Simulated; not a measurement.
# Hf2C: one candidate structure, part 3 of 4

Aim: relax Hf2C from this start, AlB2 type (P6/mmm, No. 191), and see where it ends.

DFT PBE, scalar-relativistic, plane waves, PAW.

### 4 Coarse relaxation (candidate A)

Input file input.yaml:

```yaml
crystal:
  lattice:
    - [4.621238818, 0.0, 0.0]
    - [-2.310619409, 4.0021102134, 0.0]
    - [0.0, 0.0, 2.7762633377]
  atoms:
    - { symbol: Hf, position: [0.3333333333, 0.6666666667, 0.5] }
    - { symbol: Hf, position: [0.6666666667, 0.3333333333, 0.5] }
    - { symbol: C, position: [0.0, 0.0, 0.0] }
basis:
  ecutwfc: 420
kpoints:
  mp_grid: { grid: [6, 6, 6] }
hamiltonian:
  xc: pbe
scf:
  occupations: { method: gaussian, width: 0.1 }
  lower_state_search: "off"
output:
  forces: true
  stress: true
  eigenvalues: true
relax:
  adjacent_minimum: "off"
  f_tol: 0.04
  max_steps: 70
  cell: { stress_tol: 0.4 }
```

On the command line:

```
dft run input.yaml --threads 1 --pin off --max-ram 2560MiB --backend cpu --events-out ev --progress --plain --runs-dir out
```

The log of the run:

```text
Warning: RAYON_NUM_THREADS=1 ignored (pool sized by the plan → 1); use --threads N
Engine: dft, x86_64-unknown-linux-gnu
Pseudopotentials: kind: paw
Pseudopotential: Hf, paw, valence charge 26, recommended cutoff 420 eV (normal), Hf.paw
Pseudopotential: C, paw, valence charge 4, recommended cutoff 420 eV (normal), C.paw
Functional definition: PBE
  parameter kappa = 0.804
  parameter beta = 0.06672455060314922
  exchange = pbe_x(kappa = kappa, mu = beta*pi^2/3)
  correlation = pbe_c(beta = beta)
Crystal: 3 atoms, lattice volume = 51.346 Å³
Basis set: ecut = 420 eV, 975 PW (Γ), exchange–correlation on 64×64×40 points (8 copies of the dense FFT grid, shifted against one another)
Bands: 34, of which v1, the nominal top of the filled ones, is band 28 counted from 1 (27 counted from 0)
Symmetry: 24 space group operations
Space group: P6/mmm (ITA 191), of the structure as read, at distance tolerance 3.7e-5 Å
k-points: 28 of 216
Non-local potential: Hf, projectors of the file, l = 0: 3, l = 1: 2, l = 2: 2, l = 3: 3
Non-local potential: C, projectors of the file, l = 0: 2, l = 1: 2, l = 2: 1
PAW form: soft (Blöchl's): semilocal exchange-correlation on the pseudo side does not see the compensation charge
PAW one-centre angular grid: Hf, 590 points (default); XC on 64 Gauss nodes
PAW one-centre angular grid: C, 110 points (default); XC on 64 Gauss nodes
Initial density: superposition of atomic densities (neutral atoms: chi_scale 0, normalization atom), corrected by the library's trained network
Initial wavefunctions: pseudopotential atomic-orbital guess
Functional: x = pbe(κ = 0.804, μ = 0.2195149727645171), c = pbe(β = 0.06672455060314922)
SCF iter   1: F=—  HF=-31687.490209 eV  |F-HF|=—  |Δ(HF+E_count)|=         —  Δρ=1.12e-2  dr2=1.14e-1  ethr=1.77e-3  ⟨swp⟩=4.9  Hψ=3075  notcnv=0
preconditioner: auto → Resta (q_TF=auto, 2.768 Å⁻¹)  ε∞=6.2  [insulator: Δε(μ)=0.101 eV  Ē_g=16.400 eV  σ=0.100 eV  W_gap=0.51  n_scr=26 (ndim 8)  ℏωp=37.4 eV  f_vac=0.000  D(μ)=2.82/eV (n_scr^D=32)  ε∞_Penn≈6.2]
SCF iter   2: F=—  HF=-31687.476113 eV  |F-HF|=—  |Δ(HF+E_count)|=   1.41e-2  Δρ=5.33e-3  dr2=2.31e-2  ethr=2.04e-4  ⟨swp⟩=1.1  Hψ=1178  notcnv=0
preconditioner: auto → Kerker (q_TF=auto, 2.768 Å⁻¹)  [metal: Δε(μ)=0.064 eV  Ē_g=16.390 eV  σ=0.100 eV  W_gap=0.35  n_scr=26 (ndim 8)  ℏωp=37.4 eV  f_vac=0.000  D(μ)=2.96/eV (n_scr^D=32)]
SCF iter   3: F=—  HF=-31687.473158 eV  |F-HF|=—  |Δ(HF+E_count)|=   2.95e-3  Δρ=1.03e-3  dr2=4.13e-4  ethr=4.13e-5  ⟨swp⟩=2.0  Hψ=1044  notcnv=0  defer=1
SCF iter   4: F=—  HF=-31687.473208 eV  |F-HF|=—  |Δ(HF+E_count)|=   5.01e-5  Δρ=3.71e-4  dr2=7.42e-5  ethr=7.37e-7  ⟨swp⟩=2.6  Hψ=1722  notcnv=0  defer=1
SCF iter   5: F=—  HF=-31687.473127 eV  |F-HF|=—  |Δ(HF+E_count)|=   8.11e-5  Δρ=1.39e-4  dr2=1.02e-5  ethr=1.32e-7  ⟨swp⟩=2.1  Hψ=1722  notcnv=0  defer=1
SCF iter   6: F=—  HF=-31687.473143 eV  |F-HF|=—  |Δ(HF+E_count)|=   1.59e-5  Δρ=5.54e-5  dr2=1.47e-6  ethr=1.82e-8  ⟨swp⟩=2.0  Hψ=1584  notcnv=0  defer=1
SCF iter   7: F=-31687.473143 eV  HF=-31687.473143 eV  |F-HF|=2.52e-8  |Δ(HF+E_count)|=   1.71e-7  Δρ=9.69e-6  dr2=4.68e-8  ethr=1.79e-10  ⟨swp⟩=8.4  Hψ=5184  notcnv=0
SCF 1 converged in 7 iterations: F = -31687.473143 eV  dr2 = 4.68e-8
relax step   1: F+E_penalty+E_count = -31687.47314251 eV  Δ(F+E_penalty+E_count) = +0.000e0 eV  max|allowed force component| = 1.079e-16 eV/Å  Δτ_max = 0.0000 Å  P = +0.237 GPa  Ω = 51.346 Å³  (7 SCF iters, dr2 threshold 1.00e-7 eV, accepted)
Crystal: 3 atoms, lattice volume = 51.467 Å³
Basis set: ecut = 420 eV, 999 PW (Γ), exchange–correlation on 64×64×40 points (8 copies of the dense FFT grid, shifted against one another)
Initial density: handed on by an earlier stage of this run
Initial wavefunctions: those handed on with the density
iter 1 solved again at ethr=2.11e-5 eV; its pass at ethr=3.10e-3 eV (dr2=1.18e-2 eV) is discarded
SCF iter   1: F=—  HF=-31687.476308 eV  |F-HF|=—  |Δ(HF+E_count)|=         —  Δρ=4.16e-3  dr2=1.24e-2  ethr=2.11e-5  ⟨swp⟩=1.7  Hψ=4764  notcnv=0
preconditioner: auto → Kerker (q_TF=auto, 2.767 Å⁻¹)  [metal: Δε(μ)=0.061 eV  Ē_g=16.381 eV  σ=0.100 eV  W_gap=0.31  n_scr=14 (ndim 8)  ℏωp=37.3 eV  f_vac=0.000  D(μ)=3.35/eV (n_scr^D=32)]
SCF iter   2: F=—  HF=-31687.473911 eV  |F-HF|=—  |Δ(HF+E_count)|=   2.40e-3  Δρ=2.47e-3  dr2=4.52e-3  ethr=2.11e-5  ⟨swp⟩=1.0  Hψ=952  notcnv=0
SCF iter   3: F=—  HF=-31687.472504 eV  |F-HF|=—  |Δ(HF+E_count)|=   1.41e-3  Δρ=3.41e-4  dr2=1.29e-4  ethr=8.07e-6  ⟨swp⟩=2.0  Hψ=1155  notcnv=0
SCF iter   4: F=—  HF=-31687.472473 eV  |F-HF|=—  |Δ(HF+E_count)|=   3.06e-5  Δρ=2.30e-4  dr2=2.61e-5  ethr=2.30e-7  ⟨swp⟩=2.0  Hψ=1686  notcnv=0
SCF iter   5: F=—  HF=-31687.472458 eV  |F-HF|=—  |Δ(HF+E_count)|=   1.57e-5  Δρ=1.01e-4  dr2=6.00e-6  ethr=4.66e-8  ⟨swp⟩=2.0  Hψ=1679  notcnv=0
SCF iter   6: F=—  HF=-31687.472456 eV  |F-HF|=—  |Δ(HF+E_count)|=   1.59e-6  Δρ=3.27e-5  dr2=6.80e-7  ethr=1.07e-8  ⟨swp⟩=2.0  Hψ=1474  notcnv=0
SCF iter   7: F=-31687.472456 eV  HF=-31687.472456 eV  |F-HF|=4.25e-9  |Δ(HF+E_count)|=   3.84e-9  Δρ=8.56e-6  dr2=3.26e-8  ethr=5.36e-10  ⟨swp⟩=6.1  Hψ=4249  notcnv=0
SCF 2 converged in 7 iterations: F = -31687.472456 eV  dr2 = 3.26e-8
relax step   2: F+E_penalty+E_count = -31687.47245614 eV  Δ(F+E_penalty+E_count) = +6.864e-4 eV  max|allowed force component| = 4.626e-17 eV/Å  Δτ_max = 0.0000 Å  P = +0.883 GPa  Ω = 51.467 Å³  energy of the carried Pulay correction = -1.194e-4 eV  (7 SCF iters, dr2 threshold 3.00e-7 eV, rejected (line search))
Crystal: 3 atoms, lattice volume = 51.689 Å³
iter 1 solved again at ethr=7.36e-6 eV; its pass at ethr=3.10e-3 eV (dr2=4.12e-3 eV) is discarded
SCF iter   1: F=—  HF=-31687.478536 eV  |F-HF|=—  |Δ(HF+E_count)|=         —  Δρ=2.20e-3  dr2=4.38e-3  ethr=7.36e-6  ⟨swp⟩=2.0  Hψ=4353  notcnv=0
preconditioner: auto → Kerker (q_TF=auto, 2.765 Å⁻¹)  [metal: Δε(μ)=0.109 eV  Ē_g=16.369 eV  σ=0.100 eV  W_gap=0.48  n_scr=26 (ndim 8)  ℏωp=37.2 eV  f_vac=0.000  D(μ)=3.06/eV (n_scr^D=32)]
SCF iter   2: F=—  HF=-31687.477765 eV  |F-HF|=—  |Δ(HF+E_count)|=   7.70e-4  Δρ=1.29e-3  dr2=1.38e-3  ethr=7.36e-6  ⟨swp⟩=1.2  Hψ=960  notcnv=0
SCF iter   3: F=—  HF=-31687.477363 eV  |F-HF|=—  |Δ(HF+E_count)|=   4.02e-4  Δρ=3.28e-4  dr2=1.54e-4  ethr=2.46e-6  ⟨swp⟩=1.9  Hψ=1015  notcnv=0
SCF iter   4: F=—  HF=-31687.477331 eV  |F-HF|=—  |Δ(HF+E_count)|=   3.22e-5  Δρ=1.29e-4  dr2=9.98e-6  ethr=2.75e-7  ⟨swp⟩=2.8  Hψ=1568  notcnv=0
SCF iter   5: F=—  HF=-31687.477337 eV  |F-HF|=—  |Δ(HF+E_count)|=   6.40e-6  Δρ=7.44e-5  dr2=3.92e-6  ethr=1.78e-8  ⟨swp⟩=2.0  Hψ=1693  notcnv=0
SCF iter   6: F=—  HF=-31687.477338 eV  |F-HF|=—  |Δ(HF+E_count)|=   1.03e-6  Δρ=1.95e-5  dr2=1.28e-7  ethr=7.00e-9  ⟨swp⟩=2.0  Hψ=1716  notcnv=0
SCF iter   7: F=—  HF=-31687.477339 eV  |F-HF|=—  |Δ(HF+E_count)|=   4.08e-8  Δρ=4.86e-6  dr2=9.96e-9  ethr=2.29e-10  ⟨swp⟩=2.3  Hψ=1689  notcnv=0
SCF iter   8: F=-31687.477339 eV  HF=-31687.477339 eV  |F-HF|=3.38e-10  |Δ(HF+E_count)|=   1.66e-9  Δρ=1.21e-6  dr2=6.34e-10  ethr=3.43e-12  ⟨swp⟩=4.9  Hψ=3768  notcnv=0
the search or the solves at the SCF's close seem to have found levels that the self-consistency loop had missed (the run counts 1). By its estimate they hold under 1e-12 electrons; where the run keeps them, the occupations were computed again with them
SCF 3 converged in 8 iterations: F = -31687.477339 eV  dr2 = 6.34e-10
relax step   3: F+E_penalty+E_count = -31687.47733851 eV  Δ(F+E_penalty+E_count) = -4.196e-3 eV  max|allowed force component| = 2.251e-16 eV/Å  Δτ_max = 0.0000 Å  P = +0.038 GPa  Ω = 51.689 Å³  energy of the carried Pulay correction = -3.008e-4 eV  (8 SCF iters, accepted)
Initial wavefunctions: pseudopotential atomic-orbital guess (no wavefunctions were taken with the density)
iter 1 solved again at ethr=1.10e-8 eV; its pass at ethr=3.10e-3 eV (dr2=6.18e-6 eV) is discarded
SCF iter   1: F=—  HF=-31687.477685 eV  |F-HF|=—  |Δ(HF+E_count)|=         —  Δρ=2.82e-5  dr2=6.67e-8  ethr=1.10e-8  ⟨swp⟩=4.4  Hψ=6630  notcnv=0
preconditioner: auto → Kerker (q_TF=auto, 2.765 Å⁻¹)  [metal: Δε(μ)=0.106 eV  Ē_g=16.368 eV  σ=0.100 eV  W_gap=0.49  n_scr=26 (ndim 8)  ℏωp=37.2 eV  f_vac=0.000  D(μ)=3.13/eV (n_scr^D=32)]
SCF iter   2: F=—  HF=-31687.477700 eV  |F-HF|=—  |Δ(HF+E_count)|=   1.46e-5  Δρ=1.54e-5  dr2=2.38e-8  ethr=1.19e-10  ⟨swp⟩=2.5  Hψ=1816  notcnv=0
SCF iter   3: F=—  HF=-31687.477700 eV  |F-HF|=—  |Δ(HF+E_count)|=   6.21e-8  Δρ=8.58e-6  dr2=5.72e-9  ethr=4.25e-11  ⟨swp⟩=2.0  Hψ=1521  notcnv=0
SCF iter   4: F=-31687.477700 eV  HF=-31687.477700 eV  |F-HF|=2.86e-9  |Δ(HF+E_count)|=   2.69e-8  Δρ=2.82e-6  dr2=7.56e-10  ethr=3.43e-12  ⟨swp⟩=7.0  Hψ=4546  notcnv=0
SCF 4 converged in 4 iterations: F = -31687.477700 eV  dr2 = 7.56e-10
relax step   4: F+E_penalty+E_count = -31687.47769993 eV  Δ(F+E_penalty+E_count) = -3.614e-4 eV  max|allowed force component| = 2.128e-16 eV/Å  Δτ_max = 0.0000 Å  P = +0.042 GPa  Ω = 51.689 Å³  stress off target by 5.70e-2 GPa  SCF on the basis re-selected at this cell (its energy is not comparable with the rows above)  (4 SCF iters)
basis re-selected at this cell: Δ(F+E_penalty+E_count) = -3.614e-4 eV, ΔP = +0.004 GPa vs the last step (what re-selecting the basis moved, of the pressure what is left beyond the Pulay correction that the steps carried, after the strain that the cell walked since its last selection, with what the two solves' SCF thresholds leave and, on support functions, any second-order correction that the steps lacked; it is no measure of the basis error at this ecutwfc). This SCF's stress stands 5.70e-2 GPa from its target on what of the cell is left free (relax.cell.stress_tol is 4.00e-1 GPa) and its largest allowed force component is 2.13e-16 eV/Å (relax.f_tol is 4.00e-2 eV/Å): within both
SCF converged after 4 iterations
Free energy (F): -31687.477700 eV
Harris-Foulkes:  -31687.477700 eV  (|F-HF|=2.86e-9)
Internal energy: -31687.462067 eV  (E = F + TS)
E sigma→0 (E₀):  -31687.469883 eV
Entropy (-TS):   -0.015633 eV (-5.211 meV/atom)
Fermi energy:    18.293713 eV
--- Per-component energies (eV) ---
  E_band       = 45.372633
  E_kinetic    = 934.929753
  E_local      = -11353.124241  (includes V_loc(G=0)·N_el)
  E_nonlocal   = -2460.564092
  E_hartree    = 5340.054186
  E_xc         = -647.556646
  E_vxc        = -591.146548  (∫ρ·V_xc dr)
  E_paw        = -13954.927404  (= ΣΔE_a)
  E_vpaw       = 2835.170731  (= ΣTr[D̂ρ^β])
  E_aug_tail   = -0.000001  (compensation charges beyond the density's cutoff)
  E_ewald      = -9546.273622
  E_smearing   = -0.015633  (= −TS)
  E_closure    = -0.000000  (closes the sum)
  Σ components = -31687.477700   (vs F -31687.477700, Δ=0.00e0)
--- Forces (eV/Å), atoms counted from 1 ---
  atom   1  Hf     0.00000000     0.00000000     0.00000000
  atom   2  Hf     0.00000000    -0.00000000    -0.00000000
  atom   3  C      0.00000000     0.00000000     0.00000000
  max |Σ_I F_I| component: 0.00e0 eV/Å
--- Stress (GPa, compression-positive) ---
        0.056970       0.000000      -0.000000
        0.000000       0.056970      -0.000000
       -0.000000      -0.000000       0.011178
  P = ⅓ Tr σ = 0.0417 GPa (0.417 kbar)
--- Band table (eV; the first three rows and the last of 28) ---
  k-point 0: bands = ["-43.5431", "-43.3105", "-12.8511", "-12.8511", "-11.6595", "-11.6595", "-11.5340", "-11.2670", "6.5279", "6.5613", "6.5675", "6.5675", "6.6310", "6.6310", "6.6412", "6.6412", "6.6687", "6.6687", "6.6834", "6.7234", "6.7254", "6.7489", "7.3149", "14.8840", "15.0382", "15.0382", "17.3387", "17.4852", "19.0652", "19.0652", "20.6145", "22.2974", "22.2974", "23.2634"]
  k-point 1: bands = ["-43.5147", "-43.2835", "-12.8028", "-12.8028", "-11.9319", "-11.6256", "-11.6223", "-11.6223", "6.5356", "6.5629", "6.5885", "6.5885", "6.6337", "6.6337", "6.6397", "6.6485", "6.6485", "6.6621", "6.6621", "6.7080", "6.7237", "6.7259", "7.7836", "15.3476", "15.3476", "16.1162", "17.1184", "18.4635", "18.4635", "19.0333", "20.0608", "20.8706", "20.8706", "22.4836"]
  k-point 2: bands = ["-43.4575", "-43.2291", "-12.7048", "-12.7048", "-12.6686", "-12.2971", "-11.5472", "-11.5472", "6.5445", "6.5660", "6.5692", "6.6121", "6.6121", "6.6417", "6.6417", "6.6417", "6.6417", "6.6454", "6.6932", "6.6932", "6.7243", "6.7270", "8.9831", "14.9631", "16.1126", "16.1126", "16.7904", "16.7904", "19.0599", "20.6325", "20.6325", "20.6344", "20.7548", "20.7548"]
  k-point 27: bands = ["-43.3161", "-43.3161", "-12.8144", "-12.8144", "-12.7997", "-12.0941", "-12.0941", "-11.3426", "6.5666", "6.5666", "6.5684", "6.6243", "6.6243", "6.6391", "6.6391", "6.6411", "6.6411", "6.6601", "6.6728", "6.7107", "6.7107", "6.7242", "9.6375", "14.5456", "15.3254", "15.3254", "16.6475", "18.5394", "18.5394", "19.2194", "21.1419", "21.1419", "21.8318", "22.3711"]
--- Relaxed structure (3 steps of the walk, 2 accepted, 1 SCFs on fresh bases) ---
  F+E_penalty+E_count = -31687.47769993 eV   max|allowed force component| = 2.128e-16 eV/Å   (the final SCF, on the basis selected at the relaxed cell)
  cell:  # Å, volume = 51.6891 Å³
    - [4.651018286640057, 0.0, 3.1927746255645412e-34]
    - [-2.3255091433200286, 4.027899989696264, -2.1387534563364953e-35]
    - [1.9180967458129551e-34, 9.590483729064776e-35, 2.7591311568320247]
  atoms:
    - { symbol: Hf, position: [0.33333333333333337, 0.6666666666666667, 0.49999999999999994] }
    - { symbol: Hf, position: [0.6666666666666666, 0.33333333333333337, 0.49999999999999994] }
    - { symbol: C, position: [1.957132190467406e-36, -5.346984581485546e-36, -1.368156177111957e-34] }
```

It took 24 s on 1 thread of Intel Xeon Platinum 8259CL at 2.50GHz (Skylake/Cascade Lake), shared host; peak memory 0.41 GiB.

Relaxation path:

| step | energy from step 1 (eV/cell) | largest force component (eV/Å) | pressure (GPa) | volume (Å³) |
| --- | --- | --- | --- | --- |
| 1 | 0.0000 | 0.0000 | 0.24 | 51.35 |
| 2 | 0.0007 | 0.0000 | 0.88 | 51.47 |
| 3 | -0.0042 | 0.0000 | 0.04 | 51.69 |
| 4 | -0.0046 | 0.0000 | 0.04 | 51.69 |

Step 1 is the start. Step 4 repeats the geometry before it on a plane-wave basis chosen anew for that cell, so its energy need not be comparable with the rows above. Step 2 was tried and not accepted.

|  | before | after | change |
| --- | --- | --- | --- |
| a (Å) | 4.621 | 4.651 | +0.6 % |
| b (Å) | 4.621 | 4.651 | +0.6 % |
| c (Å) | 2.776 | 2.759 | -0.6 % |
| volume (Å³/atom) | 17.12 | 17.23 | +0.7 % |
| shortest distance (Å) | 2.668 | 2.685 | +0.6 % |
| space group (0.01 Å) | P6/mmm | P6/mmm | same |

The run keeps the 24 symmetry operations of the start, so it could not have lowered the symmetry.

### 5 Full relaxation (candidate A)

Input file input.yaml:

```yaml
crystal:
  lattice:
    - [4.6510182866, 0.0, 0.0]
    - [-2.3255091433, 4.0278999897, 0.0]
    - [0.0, 0.0, 2.7591311568]
  atoms:
    - { symbol: Hf, position: [0.3333333333, 0.6666666667, 0.5] }
    - { symbol: Hf, position: [0.6666666667, 0.3333333333, 0.5] }
    - { symbol: C, position: [0.0, 0.0, 0.0] }
basis:
  ecutwfc: 420
kpoints:
  mp_grid: { grid: [12, 12, 16] }
hamiltonian:
  xc: pbe
scf:
  occupations: { method: gaussian, width: 0.1 }
output:
  forces: true
  stress: true
  eigenvalues: true
relax:
  adjacent_minimum: "off"
  f_tol: 0.01
  max_steps: 80
  cell: { stress_tol: 0.05 }
```

On the command line:

```
dft run input.yaml --threads 1 --pin off --max-ram 2560MiB --backend cpu --events-out ev --progress --plain --runs-dir out
```

The log of the run, shortened:

```text
Warning: RAYON_NUM_THREADS=1 ignored (pool sized by the plan → 1); use --threads N
[...]
Pseudopotentials: kind: paw
Pseudopotential: Hf, paw, valence charge 26, recommended cutoff 420 eV (normal), Hf.paw
Pseudopotential: C, paw, valence charge 4, recommended cutoff 420 eV (normal), C.paw
Functional definition: PBE
[...]
Crystal: 3 atoms, lattice volume = 51.689 Å³
[...]
  cell:  # Å, volume = 51.9797 Å³
    - [4.668195591054072, -1.2824907365822263e-33, -1.6599780740303093e-19]
    - [-2.334097795527036, 4.042775971687339, 8.299890370151657e-20]
    - [-9.847514977173296e-20, 7.608140694242014e-34, 2.754262948276027]
  atoms:
    - { symbol: Hf, position: [0.33333333333333326, 0.6666666666666665, 0.4999999999999999] }
    - { symbol: Hf, position: [0.6666666666666666, 0.33333333333333326, 0.4999999999999999] }
    - { symbol: C, position: [-1.4635427787923295e-34, -2.125099596228906e-35, -1.1591269220898192e-69] }
```

Run time: 99 s. Hardware: 1 thread of Intel Xeon Platinum 8259CL at 2.50GHz (Skylake/Cascade Lake), shared host; peak memory 0.57 GiB.

The steps of the relaxation:

| step | energy from step 1 (eV/cell) | largest force component (eV/Å) | pressure (GPa) | volume (Å³) |
| --- | --- | --- | --- | --- |
| 1 | 0.0000 | 0.0000 | 0.36 | 51.69 |
| 2 | -0.0003 | 0.0000 | -0.10 | 52.07 |
| 3 | -0.0008 | 0.0000 | -0.03 | 51.98 |
| 4 | -0.0010 | 0.0000 | -0.02 | 51.98 |

Step 1 is the start. Step 4 repeats the geometry before it on a plane-wave basis chosen anew for that cell, so its energy need not be comparable with the rows above.

|  | before | after | change |
| --- | --- | --- | --- |
| a (Å) | 4.651 | 4.668 | +0.4 % |
| b (Å) | 4.651 | 4.668 | +0.4 % |
| c (Å) | 2.759 | 2.754 | -0.2 % |
| volume (Å³/atom) | 17.23 | 17.33 | +0.6 % |
| shortest distance (Å) | 2.685 | 2.695 | +0.4 % |
| space group (0.01 Å) | P6/mmm | P6/mmm | same |

The run keeps the 24 symmetry operations of the start, so it could not have lowered the symmetry.

### 6 Reference for the rattle test (candidate A)

Input file input.yaml:

```yaml
crystal:
  lattice:
    - [4.6681955911, 0.0, 0.0]
    - [-2.3340977955, 4.0427759717, 0.0]
    - [0.0, 0.0, 5.5085258966]
  atoms:
    - { symbol: Hf, position: [0.3333333333, 0.6666666667, 0.25] }
    - { symbol: Hf, position: [0.3333333333, 0.6666666667, 0.75] }
    - { symbol: Hf, position: [0.6666666667, 0.3333333333, 0.25] }
    - { symbol: Hf, position: [0.6666666667, 0.3333333333, 0.75] }
    - { symbol: C, position: [1.0, 0.0, 0.5] }
    - { symbol: C, position: [0.0, 0.0, 0.0] }
basis:
  ecutwfc: 420
kpoints:
  mp_grid: { grid: [6, 6, 4] }
hamiltonian:
  xc: pbe
scf:
  occupations: { method: gaussian, width: 0.1 }
output:
  forces: true
  stress: true
  eigenvalues: true
```

On the command line:

```
dft run input.yaml --threads 1 --pin off --max-ram 2560MiB --backend cpu --events-out ev --progress --plain --runs-dir out
```

The log of the run, shortened:

```text
[...]
SCF converged after 8 iterations
Free energy (F): -63374.961595 eV
[...]
E sigma→0 (E₀):  -63374.941157 eV
Entropy (-TS):   -0.040876 eV (-6.813 meV/atom)
Fermi energy:    18.178040 eV
[...]
--- Forces (eV/Å), atoms counted from 1 ---
  atom   1  Hf     0.00000000     0.00000000     0.00000000
  atom   2  Hf     0.00000000     0.00000000     0.00000000
  atom   3  Hf    -0.00000000    -0.00000000     0.00000000
  atom   4  Hf    -0.00000000    -0.00000000     0.00000000
  atom   5  C      0.00000000     0.00000000     0.00000000
  atom   6  C      0.00000000    -0.00000000     0.00000000
[...]
--- Stress (GPa, compression-positive) ---
       -0.095039      -0.000000       0.000000
       -0.000000      -0.095039       0.000000
        0.000000       0.000000       0.079167
  P = ⅓ Tr σ = -0.0370 GPa (-0.370 kbar)
--- Band table (eV; the first three rows and the last of 21) ---
[...]
```

Wall time 17 s (1 thread of Intel Xeon Platinum 8259CL at 2.50GHz (Skylake/Cascade Lake), shared host); peak memory 0.48 GiB.

The cell is 2 times the relaxed one, so that distortions of longer period can show.

(Continued in part 4 of 4.)
